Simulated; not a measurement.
**Ba2ZnBi2: one candidate structure**

Aim: relax Ba2ZnBi2 from this start, ThCr2Si2 type (I4/mmm, No. 139), and see where it ends.

Method: DFT PBE, scalar-relativistic, plane waves, PAW.

1 further run of the same task is left out (it didn't finish).

**1. Starting point**

It takes space group I4/mmm (No. 139, tetragonal). The conventional cell has a = 5.187 Å, b = 5.187 Å, c = 13.611 Å, α = 90.00°, β = 90.00°, γ = 90.00°. Ba (site symmetry -4m2) is surrounded by 4 Bi at 3.09 Å. Zn (site symmetry 4/mmm) is surrounded by 8 Bi at 4.05 Å and 8 Ba at 4.28 Å. Around Bi (site symmetry 4mm) lie 4 Ba at 3.09 Å and 1 Bi at 3.43 Å.

As a file:

```
CELL_PARAMETERS angstrom
-2.59374 2.59374 6.80535
2.59374 -2.59374 6.80535
2.59374 2.59374 -6.80535
ATOMIC_POSITIONS crystal
Ba 0.25000 0.75000 0.50000
Ba 0.75000 0.25000 0.50000
Zn 0.00000 0.00000 0.00000
Bi 0.62600 0.62600 0.00000
Bi 0.37400 0.37400 0.00000
```

**2. Quick check of gap, pressure and forces**

File input.yaml:

```yaml
crystal:
  lattice:
    - [-2.5937365185, 2.5937365185, 6.8053482911]
    - [2.5937365185, -2.5937365185, 6.8053482911]
    - [2.5937365185, 2.5937365185, -6.8053482911]
  atoms:
    - { symbol: Ba, position: [0.25, 0.75, 0.5] }
    - { symbol: Ba, position: [0.75, 0.25, 0.5] }
    - { symbol: Zn, position: [0.0, 0.0, 0.0] }
    - { symbol: Bi, position: [0.626, 0.626, 0.0] }
    - { symbol: Bi, position: [0.374, 0.374, 0.0] }
basis:
  ecutwfc: 420
kpoints:
  mp_grid: { grid: [6, 6, 6] }
hamiltonian:
  xc: pbe
scf:
  occupations: { method: gaussian, width: 0.1 }
  lower_state_search: "off"
output:
  forces: true
  stress: true
  eigenvalues: true
```

The run is started by

```
> dft run input.yaml --threads 1 --pin off --max-ram 2560MiB --backend cpu --events-out ev --progress --plain --runs-dir out
```

Output, cut to the lines that bear on the results:

```text
Warning: RAYON_NUM_THREADS=1 ignored (pool sized by the plan → 1); use --threads N
[...]
Pseudopotentials: kind: paw
Pseudopotential: Ba, paw, valence charge 10, recommended cutoff 420 eV (normal), Ba.paw
Pseudopotential: Zn, paw, valence charge 12, recommended cutoff 420 eV (normal), Zn.paw
Pseudopotential: Bi, paw, valence charge 15, recommended cutoff 420 eV (normal), Bi.paw
Functional definition: PBE
[...]
Crystal: 5 atoms, lattice volume = 183.131 Å³
Basis set: ecut = 420 eV, 3591 PW (Γ), FFT grids on a1+a3, a2+a3, a3, exchange–correlation on 72×72×108 points (8 copies of the dense FFT grid, shifted against one another)
Bands: 38, of which v1, the nominal top of the filled ones, is band 31 counted from 1 (30 counted from 0)
[...]
SCF converged after 7 iterations
Free energy (F): -40009.302207 eV
[...]
E sigma→0 (E₀):  -40009.296494 eV
Entropy (-TS):   -0.011426 eV (-2.285 meV/atom)
Fermi energy:    8.086158 eV
[...]
--- Forces (eV/Å), atoms counted from 1 ---
  atom   1  Ba     0.00000000    -0.00000000     0.00000000
  atom   2  Ba    -0.00000000    -0.00000000     0.00000000
  atom   3  Zn     0.00000000     0.00000000     0.00000000
  atom   4  Bi    -0.00000000     0.00000000    -3.37469873
  atom   5  Bi     0.00000000     0.00000000     3.37469873
[...]
--- Stress (GPa, compression-positive) ---
       13.187435       0.000000       0.000000
        0.000000      13.187435       0.000000
        0.000000       0.000000       5.118438
  P = ⅓ Tr σ = 10.4978 GPa (104.978 kbar)
--- Band table (eV; the first three rows and the last of 30) ---
[...]
```

Run time: 14 s. Hardware: 1 thread of Arm Neoverse V1, shared host; peak memory 0.51 GiB.

Read-out: pressure 10.5 GPa, largest force 3.37 eV/Å, gap on this mesh none (metal). With stress or forces this large, a rough relaxation on a coarse mesh goes ahead of the careful one.

**3. Rough relaxation on the coarse mesh**

input.yaml: that of step 2 with these lines changed.

```diff
@@ -24 +24,6 @@
   eigenvalues: true
+relax:
+  adjacent_minimum: "off"
+  f_tol: 0.04
+  max_steps: 70
+  cell: { stress_tol: 0.4 }
```

The run is started by

```
> dft run input.yaml --threads 1 --pin off --max-ram 2560MiB --backend cpu --events-out ev --progress --plain --runs-dir out
```

Output:

```text
Warning: RAYON_NUM_THREADS=1 ignored (pool sized by the plan → 1); use --threads N
basis.fft_grid_basis auto: the FFT boxes are laid along the combinations [[1, 0, 1], [0, 1, 1], [0, 0, 1]] of the cell's own vectors, 5.187, 5.187 and 7.731 Å long. The dense box has 36×36×54 points. Along the cell's own vectors, as sized, it would have 54×54×54, 2.25 times as many. Of the 16 symmetry operations that the crystal satisfies within crystal.symmetry.tolerance (time reversal apart; of a slab, those that keep its plane) the dense box along the cell's own vectors carries 16, and the one as laid loses 12 of those. basis.fft_grid_basis: typed keeps the cell's own vectors: state it where this run's energies or levels are differenced outside the engine with another run's, or held beside a run that keeps those vectors.
Engine: dft, aarch64-unknown-linux-gnu
[... 5 set-up lines as earlier in the session ...]
  parameter kappa = 0.804
  parameter beta = 0.06672455060314922
  exchange = pbe_x(kappa = kappa, mu = beta*pi^2/3)
  correlation = pbe_c(beta = beta)
Crystal: 5 atoms, lattice volume = 183.131 Å³
Basis set: ecut = 420 eV, 3591 PW (Γ), FFT grids on a1+a3, a2+a3, a3, exchange–correlation on 72×72×108 points (8 copies of the dense FFT grid, shifted against one another)
Bands: 38, of which v1, the nominal top of the filled ones, is band 31 counted from 1 (30 counted from 0)
Symmetry: 16 space group operations
Space group: I4/mmm (ITA 139), of the structure as read, at distance tolerance 5.7e-5 Å
k-points: 30 of 216
Non-local potential: Ba, projectors of the file, l = 0: 3, l = 1: 2, l = 2: 2, l = 3: 2
Non-local potential: Zn, projectors of the file, l = 0: 2, l = 1: 2, l = 2: 3, l = 3: 1
Non-local potential: Bi, projectors of the file, l = 0: 2, l = 1: 2, l = 2: 2, l = 3: 2
PAW form: soft (Blöchl's): semilocal exchange-correlation on the pseudo side does not see the compensation charge
PAW one-centre angular grid: Ba, 194 points (default); XC on 64 Gauss nodes
PAW one-centre angular grid: Zn, 590 points (default); XC on 64 Gauss nodes
PAW one-centre angular grid: Bi, 590 points (default); XC on 64 Gauss nodes
Initial density: superposition of atomic densities (neutral atoms: chi_scale 0, normalization atom), corrected by the library's trained network
Initial wavefunctions: pseudopotential atomic-orbital guess
Functional: x = pbe(κ = 0.804, μ = 0.2195149727645171), c = pbe(β = 0.06672455060314922)
SCF iter   1: F=—  HF=-40009.325839 eV  |F-HF|=—  |Δ(HF+E_count)|=         —  Δρ=3.65e-3  dr2=1.01e-1  ethr=1.77e-3  ⟨swp⟩=9.5  Hψ=6120  notcnv=0
preconditioner: auto → LDOS  [metal: Δε(μ)=0.021 eV  Ē_g=9.544 eV  σ=0.100 eV  W_gap=0.12  n_scr=32 (ndim 8)  ℏωp=16.9 eV  f_vac=0.012  D(μ)=2.42/eV (n_scr^D=10)  β→1.0]
SCF iter   2: F=—  HF=-40009.309658 eV  |F-HF|=—  |Δ(HF+E_count)|=   1.62e-2  Δρ=2.49e-3  dr2=3.36e-2  ethr=1.63e-4  ⟨swp⟩=3.3  Hψ=2522  notcnv=0  defer=43
SCF iter   3: F=—  HF=-40009.303631 eV  |F-HF|=—  |Δ(HF+E_count)|=   6.03e-3  Δρ=1.38e-3  dr2=3.85e-3  ethr=5.41e-5  ⟨swp⟩=2.0  Hψ=1997  notcnv=0  defer=43
SCF iter   4: F=—  HF=-40009.302242 eV  |F-HF|=—  |Δ(HF+E_count)|=   1.39e-3  Δρ=4.97e-4  dr2=3.40e-4  ethr=6.21e-6  ⟨swp⟩=2.7  Hψ=2244  notcnv=0  defer=41
SCF iter   5: F=—  HF=-40009.302119 eV  |F-HF|=—  |Δ(HF+E_count)|=   1.23e-4  Δρ=8.89e-5  dr2=1.21e-5  ethr=5.48e-7  ⟨swp⟩=2.0  Hψ=1970  notcnv=0  defer=41
SCF iter   6: F=—  HF=-40009.302206 eV  |F-HF|=—  |Δ(HF+E_count)|=   8.64e-5  Δρ=3.24e-5  dr2=1.38e-6  ethr=1.95e-8  ⟨swp⟩=3.0  Hψ=2018  notcnv=0  defer=41
SCF iter   7: F=-40009.302207 eV  HF=-40009.302207 eV  |F-HF|=3.87e-8  |Δ(HF+E_count)|=   1.35e-6  Δρ=7.07e-6  dr2=8.76e-8  ethr=1.61e-10  ⟨swp⟩=11.0  Hψ=6586  notcnv=0
SCF 1 converged in 7 iterations: F = -40009.302207 eV  dr2 = 8.76e-8
relax step   1: F+E_penalty+E_count = -40009.30220703 eV  Δ(F+E_penalty+E_count) = +0.000e0 eV  max|allowed force component| = 3.375e0 eV/Å  Δτ_max = 0.0000 Å  P = +10.498 GPa  Ω = 183.131 Å³  (7 SCF iters, dr2 threshold 1.00e-7 eV, accepted)
[... from here on, the SCF cycles and remarks between the steps are left out ...]
relax step   2: F+E_penalty+E_count = -40010.96806989 eV  Δ(F+E_penalty+E_count) = -1.666e0 eV  max|allowed force component| = 1.549e0 eV/Å  Δτ_max = 0.1924 Å  P = +5.267 GPa  Ω = 195.554 Å³  energy of the carried Pulay correction = -1.299e-3 eV  (7 SCF iters, dr2 threshold 5.00e-7 eV, accepted)
relax step   3: F+E_penalty+E_count = -40011.63306728 eV  Δ(F+E_penalty+E_count) = -6.650e-1 eV  max|allowed force component| = 1.293e0 eV/Å  Δτ_max = 0.1309 Å  P = +3.322 GPa  Ω = 209.856 Å³  energy of the carried Pulay correction = -2.693e-3 eV  (8 SCF iters, dr2 threshold 5.00e-7 eV, accepted)
relax step   4: F+E_penalty+E_count = -40012.12206936 eV  Δ(F+E_penalty+E_count) = -4.890e-1 eV  max|allowed force component| = 9.584e-2 eV/Å  Δτ_max = 0.1093 Å  P = +1.315 GPa  Ω = 227.311 Å³  energy of the carried Pulay correction = -4.263e-3 eV  (7 SCF iters, dr2 threshold 5.00e-7 eV, accepted)
relax step   5: F+E_penalty+E_count = -40012.35996148 eV  Δ(F+E_penalty+E_count) = -2.379e-1 eV  max|allowed force component| = 2.695e-1 eV/Å  Δτ_max = 0.0535 Å  P = -0.025 GPa  Ω = 239.754 Å³  energy of the carried Pulay correction = -5.305e-3 eV  (7 SCF iters, dr2 threshold 5.00e-7 eV, accepted)
relax step   6: F+E_penalty+E_count = -40012.43130152 eV  Δ(F+E_penalty+E_count) = -7.134e-2 eV  max|allowed force component| = 3.154e-1 eV/Å  Δτ_max = 0.0739 Å  P = -1.079 GPa  Ω = 245.178 Å³  energy of the carried Pulay correction = -5.741e-3 eV  (7 SCF iters, dr2 threshold 5.00e-7 eV, accepted)
relax step   7: F+E_penalty+E_count = -40012.46346817 eV  Δ(F+E_penalty+E_count) = -3.217e-2 eV  max|allowed force component| = 2.171e-1 eV/Å  Δτ_max = 0.0208 Å  P = -0.666 GPa  Ω = 240.906 Å³  energy of the carried Pulay correction = -5.399e-3 eV  (6 SCF iters, dr2 threshold 5.00e-7 eV, accepted)
relax step   8: F+E_penalty+E_count = -40012.49786696 eV  Δ(F+E_penalty+E_count) = -3.440e-2 eV  max|allowed force component| = 7.778e-2 eV/Å  Δτ_max = 0.0711 Å  P = +0.057 GPa  Ω = 231.819 Å³  energy of the carried Pulay correction = -4.648e-3 eV  (9 SCF iters, dr2 threshold 5.00e-7 eV, accepted)
relax step   9: F+E_penalty+E_count = -40012.49890551 eV  Δ(F+E_penalty+E_count) = -1.039e-3 eV  max|allowed force component| = 4.483e-2 eV/Å  Δτ_max = 0.0138 Å  P = +0.027 GPa  Ω = 231.370 Å³  energy of the carried Pulay correction = -4.610e-3 eV  (7 SCF iters, dr2 threshold 3.78e-7 eV, accepted)
relax step  10: F+E_penalty+E_count = -40012.49912055 eV  Δ(F+E_penalty+E_count) = -2.150e-4 eV  max|allowed force component| = 4.099e-3 eV/Å  Δτ_max = 0.0076 Å  P = -0.009 GPa  Ω = 231.419 Å³  energy of the carried Pulay correction = -4.614e-3 eV  (6 SCF iters, dr2 threshold 1.26e-7 eV, accepted)
relax step  11: F+E_penalty+E_count = -40012.69768806 eV  Δ(F+E_penalty+E_count) = -1.986e-1 eV  max|allowed force component| = 4.135e-3 eV/Å  Δτ_max = 0.0000 Å  P = +1.335 GPa  Ω = 231.419 Å³  stress off target by 1.95e0 GPa  SCF on the basis re-selected at this cell (its energy is not comparable with the rows above)  (9 SCF iters)
relax step  12: F+E_penalty+E_count = -40012.81931939 eV  Δ(F+E_penalty+E_count) = -1.216e-1 eV  max|allowed force component| = 4.672e-2 eV/Å  Δτ_max = 0.0724 Å  P = +0.676 GPa  Ω = 236.712 Å³  energy of the carried Pulay correction = -4.161e-4 eV  (8 SCF iters, dr2 threshold 5.00e-7 eV, accepted)
relax step  13: F+E_penalty+E_count = -40012.92680428 eV  Δ(F+E_penalty+E_count) = -1.075e-1 eV  max|allowed force component| = 2.179e-1 eV/Å  Δτ_max = 0.1261 Å  P = +0.108 GPa  Ω = 238.318 Å³  energy of the carried Pulay correction = -5.068e-4 eV  (7 SCF iters, dr2 threshold 5.00e-7 eV, accepted)
relax step  14: F+E_penalty+E_count = -40013.01258151 eV  Δ(F+E_penalty+E_count) = -8.578e-2 eV  max|allowed force component| = 4.157e-1 eV/Å  Δτ_max = 0.1408 Å  P = -0.126 GPa  Ω = 233.738 Å³  energy of the carried Pulay correction = -5.451e-5 eV  (7 SCF iters, dr2 threshold 5.00e-7 eV, accepted)
relax step  15: F+E_penalty+E_count = -40013.09394452 eV  Δ(F+E_penalty+E_count) = -8.136e-2 eV  max|allowed force component| = 6.225e-1 eV/Å  Δτ_max = 0.1500 Å  P = -0.215 GPa  Ω = 226.541 Å³  energy of the carried Pulay correction = +5.569e-4 eV  (9 SCF iters, dr2 threshold 5.00e-7 eV, accepted)
relax step  16: F+E_penalty+E_count = -40013.21589639 eV  Δ(F+E_penalty+E_count) = -1.220e-1 eV  max|allowed force component| = 6.669e-1 eV/Å  Δτ_max = 0.1930 Å  P = -0.013 GPa  Ω = 218.025 Å³  energy of the carried Pulay correction = +1.161e-3 eV  (8 SCF iters, dr2 threshold 5.00e-7 eV, accepted)
relax step  17: F+E_penalty+E_count = -40013.34919076 eV  Δ(F+E_penalty+E_count) = -1.333e-1 eV  max|allowed force component| = 2.585e-1 eV/Å  Δτ_max = 0.2000 Å  P = +0.172 GPa  Ω = 220.094 Å³  energy of the carried Pulay correction = +1.026e-3 eV  (9 SCF iters, dr2 threshold 5.00e-7 eV, accepted)
relax step  18: F+E_penalty+E_count = -40013.34057160 eV  Δ(F+E_penalty+E_count) = +8.619e-3 eV  max|allowed force component| = 3.413e-1 eV/Å  Δτ_max = 0.1082 Å  P = -0.255 GPa  Ω = 232.104 Å³  energy of the carried Pulay correction = +1.158e-4 eV  (8 SCF iters, dr2 threshold 5.00e-7 eV, rejected (line search))
relax step  19: F+E_penalty+E_count = -40013.40342965 eV  Δ(F+E_penalty+E_count) = -5.424e-2 eV  max|allowed force component| = 1.916e-1 eV/Å  Δτ_max = 0.0949 Å  P = +0.064 GPa  Ω = 224.785 Å³  energy of the carried Pulay correction = +6.989e-4 eV  (10 SCF iters, accepted)
relax step  20: F+E_penalty+E_count = -40013.42475953 eV  Δ(F+E_penalty+E_count) = -2.133e-2 eV  max|allowed force component| = 7.155e-2 eV/Å  Δτ_max = 0.0975 Å  P = +0.184 GPa  Ω = 227.259 Å³  energy of the carried Pulay correction = +5.151e-4 eV  (7 SCF iters, dr2 threshold 5.00e-7 eV, accepted)
relax step  21: F+E_penalty+E_count = -40013.43632194 eV  Δ(F+E_penalty+E_count) = -1.156e-2 eV  max|allowed force component| = 3.415e-2 eV/Å  Δτ_max = 0.0971 Å  P = -0.013 GPa  Ω = 233.406 Å³  energy of the carried Pulay correction = +2.440e-5 eV  (8 SCF iters, dr2 threshold 3.20e-7 eV, accepted)
relax step  22: F+E_penalty+E_count = -40013.43931617 eV  Δ(F+E_penalty+E_count) = -2.994e-3 eV  max|allowed force component| = 7.759e-3 eV/Å  Δτ_max = 0.0606 Å  P = -0.017 GPa  Ω = 236.431 Å³  energy of the carried Pulay correction = -2.408e-4 eV  (10 SCF iters, accepted)
relax step  23: F+E_penalty+E_count = -40013.44138252 eV  Δ(F+E_penalty+E_count) = -2.066e-3 eV  max|allowed force component| = 1.280e-2 eV/Å  Δτ_max = 0.0657 Å  P = -0.010 GPa  Ω = 239.992 Å³  energy of the carried Pulay correction = -5.741e-4 eV  (10 SCF iters, accepted)
relax step  24: F+E_penalty+E_count = -40013.44294066 eV  Δ(F+E_penalty+E_count) = -1.558e-3 eV  max|allowed force component| = 2.600e-2 eV/Å  Δτ_max = 0.1021 Å  P = +0.047 GPa  Ω = 245.093 Å³  energy of the carried Pulay correction = -1.089e-3 eV  (11 SCF iters, accepted)
relax step  25: F+E_penalty+E_count = -40013.45544770 eV  Δ(F+E_penalty+E_count) = -1.251e-2 eV  max|allowed force component| = 2.537e-2 eV/Å  Δτ_max = 0.0000 Å  P = +0.158 GPa  Ω = 245.093 Å³  stress off target by 1.84e-1 GPa  SCF on the basis re-selected at this cell (its energy is not comparable with the rows above)  (9 SCF iters)
basis re-selected at this cell: Δ(F+E_penalty+E_count) = -1.251e-2 eV, ΔP = +0.111 GPa vs the last step (what re-selecting the basis moved, of the pressure what is left beyond the Pulay correction that the steps carried, after the strain that the cell walked since its last selection, with what the two solves' SCF thresholds leave and, on support functions, any second-order correction that the steps lacked; it is no measure of the basis error at this ecutwfc). The dense FFT grid was sized anew with the basis: this SCF ran on 48×48×48 points, the steps before it on 45×45×50, so part of this shift can come from that change (see relax.cell in the input reference). This SCF's stress stands 1.84e-1 GPa from its target on what of the cell is left free (relax.cell.stress_tol is 4.00e-1 GPa) and its largest allowed force component is 2.54e-2 eV/Å (relax.f_tol is 4.00e-2 eV/Å): within both
SCF converged after 9 iterations
Free energy (F): -40013.455448 eV
Harris-Foulkes:  -40013.455448 eV  (|F-HF|=6.91e-10)
Internal energy: -40013.451397 eV  (E = F + TS)
E sigma→0 (E₀):  -40013.453422 eV
Entropy (-TS):   -0.004051 eV (-0.810 meV/atom)
Fermi energy:    5.811763 eV
--- Per-component energies (eV) ---
  E_band       = -485.674143
  E_kinetic    = 1072.086576
  E_local      = -7155.658056  (includes V_loc(G=0)·N_el)
  E_nonlocal   = 1840.866610
  E_hartree    = 2701.397860
  E_xc         = -772.954465
  E_vxc        = -607.924570  (∫ρ·V_xc dr)
  E_paw        = -33604.719744  (= ΣΔE_a)
  E_vpaw       = -1037.836891  (= ΣTr[D̂ρ^β])
  E_aug_tail   = -0.001248  (compensation charges beyond the density's cutoff)
  E_ewald      = -4094.468930
  E_smearing   = -0.004051  (= −TS)
  E_closure    = -0.000000  (closes the sum)
  Σ components = -40013.455448   (vs F -40013.455448, Δ=0.00e0)
--- Forces (eV/Å), atoms counted from 1 ---
  atom   1  Ba     0.00000000     0.00000000     0.00000000
  atom   2  Ba     0.00000000    -0.00000000     0.00000000
  atom   3  Zn    -0.00000000     0.00000000     0.00000000
  atom   4  Bi     0.00000000     0.00000000    -0.02536752
  atom   5  Bi     0.00000000     0.00000000     0.02536752
  max |Σ_I F_I| component: 1.04e-17 eV/Å
--- Stress (GPa, compression-positive) ---
        0.145366       0.000000       0.000000
        0.000000       0.145366       0.000000
        0.000000       0.000000       0.184050
  P = ⅓ Tr σ = 0.1583 GPa (1.583 kbar)
--- Band table (eV; the first three rows and the last of 30) ---
  k-point 0: bands = ["-22.8335", "-22.8235", "-15.9930", "-15.9814", "-15.9227", "-15.9227", "-15.9215", "-15.9215", "-15.8749", "-15.8712", "-15.8479", "-15.8431", "-8.2584", "-8.1822", "-7.9872", "-7.9872", "-7.9103", "-7.9103", "-4.4828", "-4.0328", "-1.3211", "-1.3211", "-1.3083", "-1.2992", "-1.2911", "2.2630", "4.9324", "5.1931", "5.1931", "5.4551", "5.4874", "5.4874", "5.9883", "5.9883", "6.6366", "8.4098", "8.6308", "8.8989"]
[... 3 lines left out ...]
--- Relaxed structure (23 steps of the walk, 22 accepted, 2 SCFs on fresh bases) ---
  F+E_penalty+E_count = -40013.45544770 eV   max|allowed force component| = 2.537e-2 eV/Å   (the final SCF, on the basis selected at the relaxed cell)
  cell:  # Å, volume = 245.0934 Å³
    - [-3.536732182685203, 3.536732182685203, 4.8985478793735675]
    - [3.536732182685203, -3.536732182685203, 4.8985478793735675]
    - [3.536732182685203, 3.536732182685203, -4.8985478793735675]
  atoms:
    - { symbol: Ba, position: [0.25, 0.75, 0.5] }
    - { symbol: Ba, position: [0.75, 0.25, 0.5] }
    - { symbol: Zn, position: [2.1157190249083064e-18, 2.1157190249083068e-18, 4.356568994185784e-34] }
    - { symbol: Bi, position: [0.7308336587945831, 0.7308336587945831, -3.7818687144203844e-34] }
    - { symbol: Bi, position: [0.26916634120541705, 0.26916634120541705, -4.5591835645063396e-34] }
```

It took 8.4 min on 1 thread of Arm Neoverse V1, shared host; peak memory 0.62 GiB.

Step by step:

| step | E - E(step 1) (eV/cell) | largest force component (eV/Å) | pressure (GPa) | volume (Å³) |
| --- | --- | --- | --- | --- |
| 1 | 0.0000 | 3.3747 | 10.50 | 183.13 |
| 2 | -1.6659 | 1.5491 | 5.27 | 195.55 |
| 3 | -2.3309 | 1.2927 | 3.32 | 209.86 |
| 4 | -2.8199 | 0.0958 | 1.32 | 227.31 |
| 5 | -3.0578 | 0.2695 | -0.02 | 239.75 |
| 6 | -3.1291 | 0.3154 | -1.08 | 245.18 |
| 7 | -3.1613 | 0.2171 | -0.67 | 240.91 |
| 8 | -3.1957 | 0.0778 | 0.06 | 231.82 |
| 9 | -3.1967 | 0.0448 | 0.03 | 231.37 |
| 10 | -3.1969 | 0.0041 | -0.01 | 231.42 |
| 11 | -3.3955 | 0.0041 | 1.33 | 231.42 |
| 12 | -3.5171 | 0.0467 | 0.68 | 236.71 |
| 13 | -3.6246 | 0.2179 | 0.11 | 238.32 |
| 14 | -3.7104 | 0.4157 | -0.13 | 233.74 |
| 15 | -3.7917 | 0.6225 | -0.22 | 226.54 |
| 16 | -3.9137 | 0.6669 | -0.01 | 218.03 |
| 17 | -4.0470 | 0.2585 | 0.17 | 220.09 |
| 18 | -4.0384 | 0.3413 | -0.26 | 232.10 |
| 19 | -4.1012 | 0.1916 | 0.06 | 224.79 |
| 20 | -4.1226 | 0.0716 | 0.18 | 227.26 |
| 21 | -4.1341 | 0.0342 | -0.01 | 233.41 |
| 22 | -4.1371 | 0.0078 | -0.02 | 236.43 |
| 23 | -4.1392 | 0.0128 | -0.01 | 239.99 |
| 24 | -4.1407 | 0.0260 | 0.05 | 245.09 |
| 25 | -4.1532 | 0.0254 | 0.16 | 245.09 |

Step 1 is the start. Steps 11, 25 each repeat the geometry before them on a plane-wave basis chosen anew, so the energy can jump there without any move. Step 18 was tried and not accepted.

Lengths and angles in the start's conventional setting:

|  | before | after | change |
| --- | --- | --- | --- |
| a (Å) | 5.187 | 7.073 | +36.4 % |
| b (Å) | 5.187 | 7.073 | +36.4 % |
| c (Å) | 13.611 | 9.797 | -28.0 % |
| volume (Å³/atom) | 36.63 | 49.02 | +33.8 % |
| shortest distance (Å) | 3.094 | 2.637 | -14.8 % |
| space group (0.01 Å) | I4/mmm | I4/mmm | same |

The run keeps the 16 symmetry operations of the start, so it could not have lowered the symmetry.

(Part 1 of 3 ends here.)
